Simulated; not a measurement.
**C3H6B2: geometry optimisation**

The task: find the minimum of C3H6B2 nearest to the start.

The runs use an electronic-structure code; RHF/def2-SVPD.

1 further run of the same task is left out (set aside as unsound or not needed).

## Step 1: The starting structure

SMILES `BC1=CCB1`, 11 atoms, charge 0, spin multiplicity 1.

Atoms are counted from 1 here; the program's logs count them from 0.

Bond lengths: B1–C2 1.496 Å, B1–H6 1.215 Å, B1–H7 1.214 Å, C2–C3 1.384 Å, C2–B5 1.550 Å, C3–C4 1.508 Å, C3–B5 1.757 Å, C3–H8 1.107 Å, C4–B5 1.584 Å, C4–H9 1.102 Å, C4–H10 1.104 Å, B5–H11 1.208 Å. Angles: C2–B1–H6 119.9°, C2–B1–H7 120.6°, H6–B1–H7 119.2°, B1–C2–C3 152.3°, B1–C2–B5 131.7°, C3–C2–B5 73.3°, C2–C3–C4 107.4°, C2–C3–B5 57.7°, C2–C3–H8 125.1°, C4–C3–B5 57.4°, C4–C3–H8 125.4°, B5–C3–H8 142.2°, C3–C4–B5 69.2°, C3–C4–H9 112.9°, C3–C4–H10 118.5°, B5–C4–H9 116.1°, B5–C4–H10 121.2°, H9–C4–H10 112.3° and more.

As a file:

```mol
C3H6B2
  3D, bonds by distance, orders not assigned

 11 12  0  0  0  0  0  0  0  0999 V2000
   -2.0911   -0.2407    0.2605 B   0  0
   -0.6015   -0.1095    0.2228 C   0  0
    0.6116    0.2474    0.7852 C   0  0
    1.6978   -0.2380   -0.1413 C   0  0
    0.3845    0.1164   -0.9522 B   0  0
   -2.6005   -1.2282    0.7513 H   0  0
   -2.7973    0.5762   -0.2932 H   0  0
    0.7442    0.9890    1.5958 H   0  0
    1.9187   -1.3109   -0.0194 H   0  0
    2.6142    0.3691   -0.2426 H   0  0
    0.1847    0.7721   -1.9464 H   0  0
  1  2  8  0
  1  6  8  0
  1  7  8  0
  2  3  8  0
  2  5  8  0
  3  4  8  0
  3  5  8  0
  3  8  8  0
  4  5  8  0
  4  9  8  0
  4 10  8  0
  5 11  8  0
M  END
```

## Step 2: Relaxation

Input file input.yaml:

```yaml
crystal:
  periodic: [false, false, false]
  atoms:
    - { symbol: B, position_ang: [-2.091119, -0.240729, 0.260531] }
    - { symbol: C, position_ang: [-0.601501, -0.109511, 0.222831] }
    - { symbol: C, position_ang: [0.611582, 0.247428, 0.78515] }
    - { symbol: C, position_ang: [1.69779, -0.237971, -0.141289] }
    - { symbol: B, position_ang: [0.384515, 0.116438, -0.952226] }
    - { symbol: H, position_ang: [-2.600514, -1.228203, 0.751277] }
    - { symbol: H, position_ang: [-2.79732, 0.57623, -0.293234] }
    - { symbol: H, position_ang: [0.744177, 0.988988, 1.59585] }
    - { symbol: H, position_ang: [1.918728, -1.310852, -0.019388] }
    - { symbol: H, position_ang: [2.614246, 0.369132, -0.242593] }
    - { symbol: H, position_ang: [0.184716, 0.772149, -1.946408] }
basis:
  gaussian: { orbitals: def2-SVPD }
hamiltonian:
  xc: hf
output:
  forces: true
relax:
  f_tol: 0.003
  max_steps: 120
```

Launch:

```
$ dft run input.yaml --threads 1 --pin off --max-ram 2560MiB --backend cpu --events-out ev --progress --plain --runs-dir out
```

What it wrote, cut to the lines that bear on the results:

```text
Warning: RAYON_NUM_THREADS=1 ignored (pool sized by the plan → 1); use --threads N
[...]
Functional definition: HF
[...]
1639 factors; integrals over basis functions are off by at most 2.7e-4 eV
[...]
mean field -4524.40327361 eV, -166.2687535546 hartree, gradient 2.0e-5 eV, S^2 0.000000; 0 other end points of the search recorded, 0 dependent functions left out
[...]
reference -4524.40327361 eV, -166.2687535546 hartree; 17, 17 occupied and 131, 131 virtual orbitals, 1639 factors
relax step   1: F+E_penalty+E_count = -4524.40327361 eV  Δ(F+E_penalty+E_count) = +0.000e0 eV  max|allowed force component| = 2.643e0 eV/Å  Δτ_max = 0.0000 Å  (37 SCF iters, accepted)
[...]
relax step   4: F+E_penalty+E_count = -4524.54469211 eV  Δ(F+E_penalty+E_count) = -8.278e-3 eV  max|allowed force component| = 3.804e-1 eV/Å  Δτ_max = 0.0993 Å  (33 SCF iters, accepted)
[...]
relax step   7: F+E_penalty+E_count = -4524.55945147 eV  Δ(F+E_penalty+E_count) = -5.229e-4 eV  max|allowed force component| = 2.391e-2 eV/Å  Δτ_max = 0.0051 Å  (27 SCF iters, accepted)
[...]
relax step  10: F+E_penalty+E_count = -4524.56060054 eV  Δ(F+E_penalty+E_count) = -7.606e-4 eV  max|allowed force component| = 4.964e-2 eV/Å  Δτ_max = 0.0145 Å  (34 SCF iters, accepted)
[...]
relax step  13: F+E_penalty+E_count = -4524.56075782 eV  Δ(F+E_penalty+E_count) = -1.434e-5 eV  max|allowed force component| = 8.021e-3 eV/Å  Δτ_max = 0.0027 Å  (25 SCF iters, accepted)
[...]
relax step  14: F+E_penalty+E_count = -4524.56076277 eV  Δ(F+E_penalty+E_count) = -4.948e-6 eV  max|allowed force component| = 2.643e-3 eV/Å  Δτ_max = 0.0008 Å  (22 SCF iters, accepted)
1639 factors; integrals over basis functions are off by at most 2.9e-4 eV
mean field -4524.56076277 eV, -166.2745411743 hartree, gradient 5.5e-5 eV, S^2 0.000000; 1 other end points of the search recorded, 0 dependent functions left out
[...]
reference -4524.56076277 eV, -166.2745411743 hartree; 17, 17 occupied and 131, 131 virtual orbitals, 1639 factors
Total energy: -4524.56076277 eV, -166.2745411743 hartree
Atom 0 at    -2.096092    -0.195509     0.291042 Å, force     0.000007    -0.001664    -0.002643 eV/Å
Atom 1 at    -0.569282    -0.173432     0.076216 Å, force    -0.001067     0.000384     0.000281 eV/Å
Atom 2 at     0.546714     0.156566     0.774680 Å, force     0.000719    -0.000891    -0.000666 eV/Å
Atom 3 at     1.698020    -0.174951    -0.147822 Å, force    -0.001236     0.000169     0.000515 eV/Å
Atom 4 at     0.425904     0.079757    -1.066946 Å, force     0.001741    -0.000324     0.000773 eV/Å
Atom 5 at    -2.609908    -1.040331     0.969859 Å, force     0.000116     0.000754     0.001109 eV/Å
Atom 6 at    -2.793666     0.602879    -0.269308 Å, force    -0.000325     0.000596     0.000878 eV/Å
Atom 7 at     0.608984     0.716732     1.705644 Å, force     0.000149     0.000667     0.000471 eV/Å
Atom 8 at     2.031059    -1.203775    -0.040747 Å, force    -0.000178    -0.000285    -0.000663 eV/Å
Atom 9 at     2.546833     0.507736    -0.174143 Å, force     0.000602     0.000581     0.000205 eV/Å
Atom 10 at     0.276734     0.667425    -2.097973 Å, force    -0.000527     0.000011    -0.000261 eV/Å
Dipole moment:     0.112950     0.052564     0.190564 e Å
```

Wall time 62 s (1 thread of Arm Neoverse V2, shared host); peak memory 0.36 GiB.

Relaxation path: (the energy doesn't fall at every step)

```csv
step,energy from step 1 (eV),largest force component (eV/Å)
1,0.0000,2.6426
2,-0.0951,1.0115
3,-0.1331,0.3943
4,-0.1414,0.3804
5,-0.1393,0.2604
6,-0.1557,0.0839
7,-0.1562,0.0239
8,-0.1565,0.0628
9,-0.1566,0.1155
10,-0.1573,0.0496
11,-0.1574,0.0712
12,-0.1575,0.0156
13,-0.1575,0.0080
14,-0.1575,0.0026
```

Distances of close pairs at the start and the end, largest changes first:

```csv
bond,before (Å),after (Å),change (Å)
C3–B5,1.757,1.847,+0.090
B1–C2,1.496,1.542,+0.046
C2–C3,1.384,1.357,-0.027
C3–H8,1.107,1.088,-0.018
C4–H9,1.102,1.087,-0.015
B1–H6,1.215,1.199,-0.015
B1–H7,1.214,1.199,-0.014
C4–H10,1.104,1.090,-0.014
```

## Step 3: Results

```
             quantity      value
        energy gained  0.1575 eV
root mean square move    0.178 Å
        dipole moment     1.09 D
```

What this shows: Bond lengths: B1–C2 1.542 Å, B1–H6 1.199 Å, B1–H7 1.199 Å, C2–C3 1.357 Å, C2–B5 1.537 Å, C3–C4 1.512 Å, C3–H8 1.088 Å, C4–B5 1.590 Å, C4–H9 1.087 Å, C4–H10 1.090 Å, B5–H11 1.196 Å. Angles: C2–B1–H6 120.9°, C2–B1–H7 120.1°, H6–B1–H7 119.0°, B1–C2–C3 138.2°, B1–C2–B5 138.4°, C3–C2–B5 79.1°, C2–C3–C4 105.0°, C2–C3–H8 127.8°, C4–C3–H8 126.2°, C3–C4–B5 73.0°, C3–C4–H9 112.4°, C3–C4–H10 118.1°, B5–C4–H9 117.0°, B5–C4–H10 120.6°, H9–C4–H10 110.9°, C2–B5–C4 93.5°, C2–B5–H11 129.9°, C4–B5–H11 132.6°. No frequencies were computed here.
